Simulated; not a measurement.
# Sr3BP: one candidate of a structure search, part 2 of 3

The task: take a trial cell of Sr3BP to zero force and stress.

DFT PBE, scalar-relativistic, plane waves, PAW.

### 3 Final relaxation

Changes to input.yaml since step 2:

```diff
@@ -19,3 +19,3 @@
 kpoints:
-  mp_grid: { grid: [4, 4, 4] }
+  mp_grid: { grid: [6, 6, 6] }
 hamiltonian:
@@ -24,3 +24,2 @@
   occupations: { method: gaussian, width: 0.1 }
-  lower_state_search: "off"
 output:
@@ -29 +28,10 @@
   eigenvalues: true
+  write_density: true
+  write_potential: true
+  elf: true
+  volumetric_format: npy
+relax:
+  adjacent_minimum: "off"
+  f_tol: 0.01
+  max_steps: 80
+  cell: { stress_tol: 0.05 }
```

On the command line:

```console
> dft run input.yaml --threads 1 --pin off --max-ram 2560MiB --backend cpu --events-out ev --progress --plain --runs-dir out
```

The log of the run:

```text
Warning: RAYON_NUM_THREADS=1 ignored (pool sized by the plan → 1); use --threads N
Engine: dft, x86_64-unknown-linux-gnu
Pseudopotentials: kind: paw
Pseudopotential: Sr, paw, valence charge 10, recommended cutoff 420 eV (normal), Sr.paw
Pseudopotential: B, paw, valence charge 3, recommended cutoff 420 eV (normal), B.paw
Pseudopotential: P, paw, valence charge 5, recommended cutoff 420 eV (normal), P.paw
Functional definition: PBE
  parameter kappa = 0.804
  parameter beta = 0.06672455060314922
  exchange = pbe_x(kappa = kappa, mu = beta*pi^2/3)
  correlation = pbe_c(beta = beta)
Crystal: 10 atoms, lattice volume = 331.072 Å³
Basis set: ecut = 420 eV, 6423 PW (Γ), exchange–correlation on 108×108×108 points (8 copies of the dense FFT grid, shifted against one another)
Bands: 48, of which v1, the nominal top of the filled ones, is band 38 counted from 1 (37 counted from 0)
Symmetry: 12 space group operations
Space group: R-3c (ITA 167), of the structure as read, at distance tolerance 6.9e-5 Å
k-points: 32 of 216
Non-local potential: Sr, projectors of the file, l = 0: 3, l = 1: 2, l = 2: 2
Non-local potential: B, projectors of the file, l = 0: 2, l = 1: 2, l = 2: 1
Non-local potential: P, projectors of the file, l = 0: 2, l = 1: 2, l = 2: 2
PAW form: soft (Blöchl's): semilocal exchange-correlation on the pseudo side does not see the compensation charge
PAW one-centre angular grid: Sr, 110 points (default); XC on 64 Gauss nodes
PAW one-centre angular grid: B, 110 points (default); XC on 64 Gauss nodes
PAW one-centre angular grid: P, 110 points (default); XC on 64 Gauss nodes
Initial density: superposition of atomic densities (neutral atoms: chi_scale 0, normalization atom), corrected by the library's trained network
Initial wavefunctions: pseudopotential atomic-orbital guess
Functional: x = pbe(κ = 0.804, μ = 0.2195149727645171), c = pbe(β = 0.06672455060314922)
SCF iter   1: F=—  HF=-23088.594107 eV  |F-HF|=—  |Δ(HF+E_count)|=         —  Δρ=3.94e-3  dr2=1.94e-1  ethr=1.77e-3  ⟨swp⟩=14.7  Hψ=9710  notcnv=0
preconditioner: auto → Kerker (q_TF=auto, 2.135 Å⁻¹)  [metal: Δε(μ)=0.007 eV  Ē_g=4.415 eV  σ=0.100 eV  W_gap=0.04  n_scr=58 (ndim 8)  ℏωp=10.8 eV  f_vac=0.000  D(μ)=7.07/eV (n_scr^D=50)]
SCF iter   2: F=—  HF=-23088.571409 eV  |F-HF|=—  |Δ(HF+E_count)|=   2.27e-2  Δρ=2.18e-3  dr2=6.14e-2  ethr=2.55e-4  ⟨swp⟩=1.9  Hψ=1914  notcnv=0  defer=10
SCF iter   3: F=—  HF=-23088.562533 eV  |F-HF|=—  |Δ(HF+E_count)|=   8.88e-3  Δρ=6.24e-4  dr2=2.76e-3  ethr=8.08e-5  ⟨swp⟩=2.0  Hψ=1871  notcnv=0  defer=10
SCF iter   4: F=—  HF=-23088.562412 eV  |F-HF|=—  |Δ(HF+E_count)|=   1.21e-4  Δρ=1.48e-4  dr2=2.35e-4  ethr=3.63e-6  ⟨swp⟩=2.7  Hψ=2567  notcnv=0  defer=10
SCF iter   5: F=—  HF=-23088.562420 eV  |F-HF|=—  |Δ(HF+E_count)|=   7.97e-6  Δρ=5.61e-5  dr2=1.93e-5  ethr=3.09e-7  ⟨swp⟩=2.5  Hψ=2281  notcnv=0  defer=10
SCF iter   6: F=—  HF=-23088.562332 eV  |F-HF|=—  |Δ(HF+E_count)|=   8.76e-5  Δρ=1.49e-5  dr2=1.22e-6  ethr=2.54e-8  ⟨swp⟩=2.2  Hψ=2081  notcnv=0  defer=26
SCF iter   7: F=—  HF=-23088.562333 eV  |F-HF|=—  |Δ(HF+E_count)|=   6.82e-7  Δρ=4.30e-6  dr2=1.37e-7  ethr=1.61e-9  ⟨swp⟩=3.2  Hψ=2874  notcnv=0  defer=27
SCF iter   8: F=-23088.562333 eV  HF=-23088.562333 eV  |F-HF|=2.47e-9  |Δ(HF+E_count)|=   2.94e-8  Δρ=1.17e-6  dr2=5.63e-9  ethr=1.32e-10  ⟨swp⟩=20.5  Hψ=12912  notcnv=0
SCF 1 converged in 8 iterations: F = -23088.562333 eV  dr2 = 5.63e-9
relax step   1: F+E_penalty+E_count = -23088.56233262 eV  Δ(F+E_penalty+E_count) = +0.000e0 eV  max|allowed force component| = 3.424e-1 eV/Å  Δτ_max = 0.0000 Å  P = -2.363 GPa  Ω = 331.072 Å³  (8 SCF iters, dr2 threshold 1.00e-7 eV, accepted)
Crystal: 10 atoms, lattice volume = 303.826 Å³
Basis set: ecut = 420 eV, 5925 PW (Γ), exchange–correlation on 108×108×108 points (8 copies of the dense FFT grid, shifted against one another)
Initial density: handed on by an earlier stage of this run
Initial wavefunctions: those handed on with the density
iter 1 solved again at ethr=1.45e-4 eV; its pass at ethr=3.10e-3 eV (dr2=1.10e-1 eV) is discarded
SCF iter   1: F=—  HF=-23088.995050 eV  |F-HF|=—  |Δ(HF+E_count)|=         —  Δρ=5.63e-3  dr2=1.08e-1  ethr=1.45e-4  ⟨swp⟩=1.9  Hψ=10032  notcnv=0
preconditioner: auto → Kerker (q_TF=auto, 2.166 Å⁻¹)  [metal: Δε(μ)=0.007 eV  Ē_g=4.559 eV  σ=0.100 eV  W_gap=0.04  n_scr=58 (ndim 8)  ℏωp=11.3 eV  f_vac=0.000  D(μ)=7.78/eV (n_scr^D=58)]
SCF iter   2: F=—  HF=-23088.979870 eV  |F-HF|=—  |Δ(HF+E_count)|=   1.52e-2  Δρ=3.14e-3  dr2=3.71e-2  ethr=1.42e-4  ⟨swp⟩=2.0  Hψ=1753  notcnv=0
SCF iter   3: F=—  HF=-23088.973962 eV  |F-HF|=—  |Δ(HF+E_count)|=   5.91e-3  Δρ=5.84e-4  dr2=2.15e-3  ethr=4.89e-5  ⟨swp⟩=2.0  Hψ=1966  notcnv=0
SCF iter   4: F=—  HF=-23088.974271 eV  |F-HF|=—  |Δ(HF+E_count)|=   3.09e-4  Δρ=2.04e-4  dr2=1.65e-4  ethr=2.83e-6  ⟨swp⟩=3.0  Hψ=2985  notcnv=0
SCF iter   5: F=—  HF=-23088.974234 eV  |F-HF|=—  |Δ(HF+E_count)|=   3.73e-5  Δρ=5.83e-5  dr2=1.13e-5  ethr=2.17e-7  ⟨swp⟩=2.0  Hψ=2661  notcnv=0
SCF iter   6: F=—  HF=-23088.974238 eV  |F-HF|=—  |Δ(HF+E_count)|=   4.31e-6  Δρ=1.56e-5  dr2=1.24e-6  ethr=1.49e-8  ⟨swp⟩=3.0  Hψ=2972  notcnv=0
SCF iter   7: F=-23088.974239 eV  HF=-23088.974239 eV  |F-HF|=2.60e-8  |Δ(HF+E_count)|=   5.14e-7  Δρ=4.66e-6  dr2=1.14e-7  ethr=1.32e-9  ⟨swp⟩=16.5  Hψ=13489  notcnv=0
SCF 2 converged in 7 iterations: F = -23088.974239 eV  dr2 = 1.14e-7
relax step   2: F+E_penalty+E_count = -23088.97423882 eV  Δ(F+E_penalty+E_count) = -4.119e-1 eV  max|allowed force component| = 1.019e-1 eV/Å  Δτ_max = 0.1456 Å  P = +0.175 GPa  Ω = 303.826 Å³  energy of the carried Pulay correction = +2.437e-3 eV  (7 SCF iters, dr2 threshold 1.00e-6 eV, accepted)
Crystal: 10 atoms, lattice volume = 305.890 Å³
Basis set: ecut = 420 eV, 5985 PW (Γ), exchange–correlation on 108×108×108 points (8 copies of the dense FFT grid, shifted against one another)
iter 1 solved again at ethr=1.35e-4 eV; its pass at ethr=3.10e-3 eV (dr2=1.03e-1 eV) is discarded
SCF iter   1: F=—  HF=-23089.010525 eV  |F-HF|=—  |Δ(HF+E_count)|=         —  Δρ=3.70e-3  dr2=1.03e-1  ethr=1.35e-4  ⟨swp⟩=1.8  Hψ=8614  notcnv=0
preconditioner: auto → Kerker (q_TF=auto, 2.163 Å⁻¹)  [metal: Δε(μ)=0.003 eV  Ē_g=4.538 eV  σ=0.100 eV  W_gap=0.01  n_scr=58 (ndim 8)  ℏωp=11.2 eV  f_vac=0.000  D(μ)=8.35/eV (n_scr^D=58)]
SCF iter   2: F=—  HF=-23088.996192 eV  |F-HF|=—  |Δ(HF+E_count)|=   1.43e-2  Δρ=1.83e-3  dr2=2.68e-2  ethr=1.35e-4  ⟨swp⟩=2.0  Hψ=1807  notcnv=0
SCF iter   3: F=—  HF=-23088.990593 eV  |F-HF|=—  |Δ(HF+E_count)|=   5.60e-3  Δρ=3.17e-4  dr2=1.13e-3  ethr=3.52e-5  ⟨swp⟩=2.0  Hψ=1962  notcnv=0
SCF iter   4: F=—  HF=-23088.990293 eV  |F-HF|=—  |Δ(HF+E_count)|=   2.99e-4  Δρ=1.17e-4  dr2=6.11e-5  ethr=1.49e-6  ⟨swp⟩=3.1  Hψ=3088  notcnv=0
SCF iter   5: F=—  HF=-23088.990181 eV  |F-HF|=—  |Δ(HF+E_count)|=   1.12e-4  Δρ=3.56e-5  dr2=3.92e-6  ethr=8.04e-8  ⟨swp⟩=2.0  Hψ=2090  notcnv=0
SCF iter   6: F=-23088.990183 eV  HF=-23088.990182 eV  |F-HF|=1.77e-7  |Δ(HF+E_count)|=   1.44e-6  Δρ=9.51e-6  dr2=3.59e-7  ethr=8.53e-10  ⟨swp⟩=17.8  Hψ=15225  notcnv=0
SCF 3 converged in 6 iterations: F = -23088.990183 eV  dr2 = 3.59e-7
  Residual-converged pass: ⟨swp⟩=1.1  Hψ=1667  notcnv=0  max |occ|·‖R‖ = 7.1e-9 eV (tolerance 1.0e-8 eV)  dr2=3.59e-7  dr2_onsite=2.63e-8  max |Δocc| = 1.5e-10
relax step   3: F+E_penalty+E_count = -23088.99018253 eV  Δ(F+E_penalty+E_count) = -1.594e-2 eV  max|allowed force component| = 3.940e-2 eV/Å  Δτ_max = 0.0680 Å  P = +0.147 GPa  Ω = 305.890 Å³  energy of the carried Pulay correction = +2.245e-3 eV  (6 SCF iters, dr2 threshold 6.48e-7 eV, accepted)
Crystal: 10 atoms, lattice volume = 306.983 Å³
Basis set: ecut = 420 eV, 6003 PW (Γ), exchange–correlation on 108×108×108 points (8 copies of the dense FFT grid, shifted against one another)
iter 1 solved again at ethr=2.73e-6 eV; its pass at ethr=3.10e-3 eV (dr2=2.08e-3 eV) is discarded
SCF iter   1: F=—  HF=-23088.992571 eV  |F-HF|=—  |Δ(HF+E_count)|=         —  Δρ=6.68e-4  dr2=2.50e-3  ethr=2.73e-6  ⟨swp⟩=4.0  Hψ=8319  notcnv=0
preconditioner: auto → Kerker (q_TF=auto, 2.162 Å⁻¹)  [metal: Δε(μ)=0.011 eV  Ē_g=4.508 eV  σ=0.100 eV  W_gap=0.06  n_scr=58 (ndim 8)  ℏωp=11.2 eV  f_vac=0.000  D(μ)=8.64/eV (n_scr^D=58)]
SCF iter   2: F=—  HF=-23088.992252 eV  |F-HF|=—  |Δ(HF+E_count)|=   3.20e-4  Δρ=3.46e-4  dr2=6.82e-4  ethr=2.73e-6  ⟨swp⟩=1.7  Hψ=1589  notcnv=0
SCF iter   3: F=—  HF=-23088.992122 eV  |F-HF|=—  |Δ(HF+E_count)|=   1.30e-4  Δρ=5.62e-5  dr2=2.66e-5  ethr=8.98e-7  ⟨swp⟩=2.0  Hψ=1831  notcnv=0
SCF iter   4: F=—  HF=-23088.992000 eV  |F-HF|=—  |Δ(HF+E_count)|=   1.22e-4  Δρ=2.03e-5  dr2=1.42e-6  ethr=3.51e-8  ⟨swp⟩=3.2  Hψ=3171  notcnv=0
iter 5 did not close the SCF: its close was put off for the readings that it lacked (scf_convergence_deferred on its scf_iter line)
SCF iter   5: F=-23088.992000 eV  HF=-23088.992000 eV  |F-HF|=3.27e-8  |Δ(HF+E_count)|=   4.15e-7  Δρ=5.30e-6  dr2=8.66e-8  ethr=1.87e-9  ⟨swp⟩=2.8  Hψ=3018  notcnv=0
SCF iter   6: F=-23088.992000 eV  HF=-23088.992000 eV  |F-HF|=6.00e-9  |Δ(HF+E_count)|=   4.29e-8  Δρ=1.38e-6  dr2=8.02e-9  ethr=1.14e-10  ⟨swp⟩=11.4  Hψ=12163  notcnv=0
SCF 4 converged in 6 iterations: F = -23088.992000 eV  dr2 = 8.02e-9
relax step   4: F+E_penalty+E_count = -23088.99200011 eV  Δ(F+E_penalty+E_count) = -1.818e-3 eV  max|allowed force component| = 4.156e-3 eV/Å  Δτ_max = 0.0151 Å  P = -0.031 GPa  Ω = 306.983 Å³  energy of the carried Pulay correction = +2.144e-3 eV  (6 SCF iters, dr2 threshold 9.70e-8 eV, accepted)
Initial wavefunctions: pseudopotential atomic-orbital guess (no wavefunctions were taken with the density)
iter 1 solved again at ethr=1.90e-7 eV; its pass at ethr=3.10e-3 eV (dr2=1.44e-4 eV) is discarded
SCF iter   1: F=—  HF=-23088.990600 eV  |F-HF|=—  |Δ(HF+E_count)|=         —  Δρ=3.73e-5  dr2=5.02e-7  ethr=1.90e-7  ⟨swp⟩=4.5  Hψ=14278  notcnv=0
preconditioner: auto → Kerker (q_TF=auto, 2.162 Å⁻¹)  [metal: Δε(μ)=0.010 eV  Ē_g=4.512 eV  σ=0.100 eV  W_gap=0.06  n_scr=58 (ndim 8)  ℏωp=11.2 eV  f_vac=0.000  D(μ)=8.59/eV (n_scr^D=58)]
SCF iter   2: F=—  HF=-23088.990483 eV  |F-HF|=—  |Δ(HF+E_count)|=   1.17e-4  Δρ=1.97e-5  dr2=1.21e-7  ethr=6.60e-10  ⟨swp⟩=3.4  Hψ=3237  notcnv=0
SCF iter   3: F=—  HF=-23088.990485 eV  |F-HF|=—  |Δ(HF+E_count)|=   2.13e-6  Δρ=1.84e-6  dr2=5.45e-9  ethr=1.59e-10  ⟨swp⟩=2.0  Hψ=2669  notcnv=0
SCF iter   4: F=—  HF=-23088.990485 eV  |F-HF|=—  |Δ(HF+E_count)|=   1.12e-8  Δρ=2.15e-7  dr2=1.72e-10  ethr=7.17e-12  ⟨swp⟩=2.9  Hψ=2328  notcnv=0
iter 5 did not close the SCF: its close was put off for the readings that it lacked (scf_convergence_deferred on its scf_iter line)
SCF iter   5: F=-23088.990485 eV  HF=-23088.990485 eV  |F-HF|=2.55e-11  |Δ(HF+E_count)|=  4.00e-11  Δρ=1.01e-7  dr2=5.21e-11  ethr=1.00e-12  ⟨swp⟩=1.5  Hψ=1572  notcnv=0
iter 6 did not close the SCF: its close was put off for the readings that it lacked (scf_convergence_deferred on its scf_iter line)
SCF iter   6: F=-23088.990485 eV  HF=-23088.990485 eV  |F-HF|=7.28e-12  |Δ(HF+E_count)|=  2.91e-11  Δρ=2.77e-8  dr2=3.14e-12  ethr=1.00e-12  ⟨swp⟩=1.0  Hψ=1537  notcnv=0
iter 7 did not close the SCF: its close was put off for the readings that it lacked (scf_convergence_deferred on its scf_iter line)
SCF iter   7: F=-23088.990485 eV  HF=-23088.990485 eV  |F-HF|=0.00e0  |Δ(HF+E_count)|=  7.28e-12  Δρ=8.69e-9  dr2=2.65e-13  ethr=1.00e-12  ⟨swp⟩=1.1  Hψ=1539  notcnv=0
iter 8 did not close the SCF: its close was put off for the readings that it lacked (scf_convergence_deferred on its scf_iter line)
SCF iter   8: F=-23088.990485 eV  HF=-23088.990485 eV  |F-HF|=0.00e0  |Δ(HF+E_count)|=    0.00e0  Δρ=1.64e-9  dr2=1.09e-14  ethr=1.00e-12  ⟨swp⟩=1.1  Hψ=1543  notcnv=0
SCF iter   9: F=-23088.990485 eV  HF=-23088.990485 eV  |F-HF|=0.00e0  |Δ(HF+E_count)|=  7.28e-12  Δρ=7.82e-10  dr2=2.27e-15  ethr=1.00e-12  ⟨swp⟩=8.3  Hψ=7266  notcnv=0
SCF 5 converged in 9 iterations: F = -23088.990485 eV  dr2 = 2.27e-15
relax step   5: F+E_penalty+E_count = -23088.99048533 eV  Δ(F+E_penalty+E_count) = +1.515e-3 eV  max|allowed force component| = 4.164e-3 eV/Å  Δτ_max = 0.0000 Å  P = -0.038 GPa  Ω = 306.983 Å³  stress off target by 4.34e-2 GPa  SCF on the basis re-selected at this cell (its energy is not comparable with the rows above)  (9 SCF iters)
basis re-selected at this cell: Δ(F+E_penalty+E_count) = +1.515e-3 eV, ΔP = -0.007 GPa vs the last step (what re-selecting the basis moved, of the pressure what is left beyond the Pulay correction that the steps carried, after the strain that the cell walked since its last selection, with what the two solves' SCF thresholds leave and, on support functions, any second-order correction that the steps lacked; it is no measure of the basis error at this ecutwfc). This SCF's stress stands 4.34e-2 GPa from its target on what of the cell is left free (relax.cell.stress_tol is 5.00e-2 GPa) and its largest allowed force component is 4.16e-3 eV/Å (relax.f_tol is 1.00e-2 eV/Å): within both
SCF converged after 9 iterations
Free energy (F): -23088.990485 eV
Harris-Foulkes:  -23088.990485 eV  (|F-HF|=0.00e0)
Internal energy: -23088.947532 eV  (E = F + TS)
E sigma→0 (E₀):  -23088.969009 eV
Entropy (-TS):   -0.042953 eV (-4.295 meV/atom)
Fermi energy:    6.363788 eV
--- Per-component energies (eV) ---
  E_band       = -636.428451
  E_kinetic    = 1689.140014
  E_local      = -4344.690171  (includes V_loc(G=0)·N_el)
  E_nonlocal   = 1307.143136
  E_hartree    = 1067.924728
  E_xc         = -1219.819643
  E_vxc        = -1160.400531  (∫ρ·V_xc dr)
  E_paw        = -17463.282275  (= ΣΔE_a)
  E_vpaw       = -263.470349  (= ΣTr[D̂ρ^β])
  E_aug_tail   = -0.000004  (compensation charges beyond the density's cutoff)
  E_ewald      = -4125.363316
  E_smearing   = -0.042953  (= −TS)
  E_closure    = -0.000000  (closes the sum)
  Σ components = -23088.990485   (vs F -23088.990485, Δ=0.00e0)
--- Forces (eV/Å), atoms counted from 1 ---
  atom   1  Sr     0.00208176     0.00360572    -0.00000000
  atom   2  Sr    -0.00416352    -0.00000000    -0.00000000
  atom   3  Sr     0.00208176    -0.00360572     0.00000000
  atom   4  Sr    -0.00208176    -0.00360572    -0.00000000
  atom   5  Sr     0.00416352     0.00000000     0.00000000
  atom   6  Sr    -0.00208176     0.00360572    -0.00000000
  atom   7  B      0.00000000     0.00000000    -0.00000000
  atom   8  B      0.00000000     0.00000000    -0.00000000
  atom   9  P     -0.00000000     0.00000000    -0.00000000
  atom  10  P      0.00000000    -0.00000000     0.00000000
  max |Σ_I F_I| component: 1.79e-17 eV/Å
--- Stress (GPa, compression-positive) ---
       -0.043435       0.000000      -0.000000
        0.000000      -0.043435      -0.000000
       -0.000000      -0.000000      -0.026250
  P = ⅓ Tr σ = -0.0377 GPa (-0.377 kbar)
--- Band table (eV; the first three rows and the last of 32) ---
  k-point 0: bands = ["-28.8099", "-28.7808", "-28.7808", "-28.7644", "-28.7638", "-28.7638", "-11.1389", "-11.0382", "-11.0382", "-11.0184", "-11.0184", "-10.9915", "-10.9303", "-10.9037", "-10.8193", "-10.8193", "-10.7943", "-10.7845", "-10.7845", "-10.6826", "-10.6826", "-10.6432", "-10.6341", "-10.6341", "-2.3328", "-2.1267", "0.5893", "1.8112", "4.9561", "4.9561", "5.0066", "5.0066", "5.0632", "5.0638", "5.0944", "5.2900", "5.2900", "6.7387", "6.7387", "7.0340", "7.0925", "7.4860", "7.4860", "8.2832", "8.2832", "8.9048", "9.0200", "9.0200"]
  k-point 1: bands = ["-28.8078", "-28.7824", "-28.7797", "-28.7655", "-28.7641", "-28.7640", "-11.1262", "-11.0440", "-11.0432", "-11.0198", "-11.0060", "-10.9658", "-10.9173", "-10.8983", "-10.8379", "-10.8185", "-10.7904", "-10.7890", "-10.7874", "-10.7044", "-10.6833", "-10.6492", "-10.6432", "-10.6373", "-2.3034", "-2.1268", "0.6453", "1.7005", "4.6326", "4.7717", "4.8624", "5.0196", "5.0926", "5.1917", "5.2945", "5.3390", "5.4210", "6.5844", "6.6701", "6.8679", "7.5305", "7.6337", "7.6697", "8.2093", "8.2827", "8.9209", "8.9627", "9.0347"]
  k-point 2: bands = ["-28.8022", "-28.7874", "-28.7767", "-28.7685", "-28.7646", "-28.7643", "-11.1006", "-11.0599", "-11.0334", "-11.0169", "-10.9693", "-10.9292", "-10.9000", "-10.8727", "-10.8649", "-10.8147", "-10.8093", "-10.8027", "-10.7941", "-10.7536", "-10.6844", "-10.6682", "-10.6521", "-10.6447", "-2.2353", "-2.1356", "0.8161", "1.4220", "4.4326", "4.6513", "4.6957", "4.7244", "4.9928", "5.0595", "5.6380", "5.6938", "5.8259", "6.4301", "6.4440", "6.5697", "7.8891", "7.9552", "7.9971", "8.2652", "8.3924", "8.6252", "8.9611", "9.0101"]
  k-point 31: bands = ["-28.7872", "-28.7872", "-28.7723", "-28.7723", "-28.7723", "-28.7723", "-10.9863", "-10.9863", "-10.9453", "-10.9453", "-10.9453", "-10.9453", "-10.9175", "-10.9175", "-10.8522", "-10.8522", "-10.8522", "-10.8522", "-10.8077", "-10.8077", "-10.6950", "-10.6950", "-10.6950", "-10.6950", "-2.1732", "-2.1732", "1.1285", "1.1285", "4.5056", "4.5056", "4.9018", "4.9018", "4.9018", "4.9018", "5.9277", "5.9277", "5.9277", "5.9277", "6.3130", "6.3130", "8.2275", "8.2275", "8.2275", "8.2275", "8.8586", "8.8586", "8.8586", "8.8586"]
--- Relaxed structure (4 steps of the walk, 4 accepted, 1 SCFs on fresh bases) ---
  F+E_penalty+E_count = -23088.99048533 eV   max|allowed force component| = 4.164e-3 eV/Å   (the final SCF, on the basis selected at the relaxed cell)
  cell:  # Å, volume = 306.9827 Å³
    - [3.828853127156561, 2.210589383651381, 6.044855277164785]
    - [-3.828853127156561, 2.210589383651381, 6.044855277164785]
    - [-4.909551013694921e-17, -4.421178767302762, 6.044855277164785]
  atoms:
    - { symbol: Sr, position: [0.8551215136162513, 0.25, 0.6448784863837488] }
    - { symbol: Sr, position: [0.6448784863837487, 0.8551215136162512, 0.24999999999999994] }
    - { symbol: Sr, position: [0.2500000000000001, 0.6448784863837487, 0.8551215136162513] }
    - { symbol: Sr, position: [0.14487848638374867, 0.75, 0.35512151361625127] }
    - { symbol: Sr, position: [0.3551215136162512, 0.14487848638374867, 0.75] }
    - { symbol: Sr, position: [0.7499999999999999, 0.35512151361625127, 0.14487848638374873] }
    - { symbol: B, position: [0.49999999999999994, 0.49999999999999994, 0.49999999999999994] }
    - { symbol: B, position: [-4.48653563829736e-19, 8.750822113682769e-20, 3.611453426929086e-19] }
    - { symbol: P, position: [0.7499999999999999, 0.7499999999999999, 0.7499999999999999] }
    - { symbol: P, position: [0.24999999999999997, 0.24999999999999997, 0.24999999999999997] }
```

It took 5.5 min on 1 thread of Intel Xeon at 2.50GHz (Skylake/Cascade Lake), shared host; peak memory 0.79 GiB.

The steps of the relaxation:

| step | E - E(step 1) (eV/cell) | largest force component (eV/Å) | pressure (GPa) | volume (Å³) |
| --- | --- | --- | --- | --- |
| 1 | 0.0000 | 0.3424 | -2.36 | 331.07 |
| 2 | -0.4119 | 0.1019 | 0.18 | 303.83 |
| 3 | -0.4279 | 0.0394 | 0.15 | 305.89 |
| 4 | -0.4297 | 0.0042 | -0.03 | 306.98 |
| 5 | -0.4282 | 0.0042 | -0.04 | 306.98 |

Step 1 is the start. Step 5 repeats the geometry before it on a plane-wave basis chosen anew for that cell, so its energy need not be comparable with the rows above.

Lengths and angles in the start's conventional setting:

|  | before | after | change |
| --- | --- | --- | --- |
| a (Å) | 7.765 | 7.658 | -1.4 % |
| b (Å) | 7.765 | 7.658 | -1.4 % |
| c (Å) | 19.020 | 18.135 | -4.7 % |
| volume (Å³/atom) | 33.11 | 30.70 | -7.3 % |
| shortest distance (Å) | 2.814 | 2.796 | -0.6 % |
| space group (0.01 Å) | R-3c | R-3c | same |

Forces and stress were held to the start's 12 operations: a distortion of lower symmetry was not tested.

The maps below are laid out on this run's own conventional cell (a, b, c = 7.658, 7.658, 18.135 Å).

Density in a lattice plane of the grid's cell (edges 7.66 and 18.13 Å, at 0.000 of the third edge), which holds Sr and B and P.

Ten even steps from '0' (0.02 e/Å³) to '9' (2.61 e/Å³):
```
1016100000
0029300000
0000000000
1000003000
0200054602
1000003000
0000000000
0029300000
1016100000
0100000001
1000001610
0000003920
0000000000
1000300000
0206450002
1000300000
0000000000
0000003920
1000001610
0100000001
```
Columns run along the first of these edges and rows up along the second, over one cell in 10 and 20 even steps from the bottom left corner. Atoms in the plane (fractional): Sr at (0.39, 0.25), Sr at (0.61, 0.75), B at (1.00, 0.50), B at (0.00, 0.00), P at (1.00, 0.75), P at (1.00, 0.25).

ELF in the same plane.

Ten even steps from ' ' (0.02) to '@' (0.88):
```
%%**++@@##  ....--%%
--  %%%%%%  ..    ..
==::  ::        ..--
@@@@**..  --%%==::@@
  @@%%::  @@  @@::@@
@@@@**..  --%%==::@@
==::  ::        ..--
--  %%%%%%  ..    ..
%%**++@@##  ....--%%
  %%==          ==%%
%%%%--....  ##@@++**
--..    ..  %%%%%%  
==--..        ::  ::
@@@@::==%%--  ..**@@
  @@::@@  @@  ::%%@@
@@@@::==%%--  ..**@@
==--..        ::  ::
--..    ..  %%%%%%  
%%%%--....  ##@@++**
  %%==          ==%%
```
Columns run along the first of these edges and rows up along the second, over one cell in 10 and 20 even steps from the bottom left corner. Atoms in the plane (fractional): Sr at (0.39, 0.25), Sr at (0.61, 0.75), B at (1.00, 0.50), B at (0.00, 0.00), P at (1.00, 0.75), P at (1.00, 0.25).

Both are smooth fields of the valence electrons: close to the nuclei they are not physical.

Outside the cores ELF peaks at 0.86 in the shell around P, 0.9 Å from P; 0.83 in the shell around B, 0.9 Å from B; 0.83 beside B, off the lines to its neighbours, 0.9 Å from B.

(Continued in part 3 of 3.)
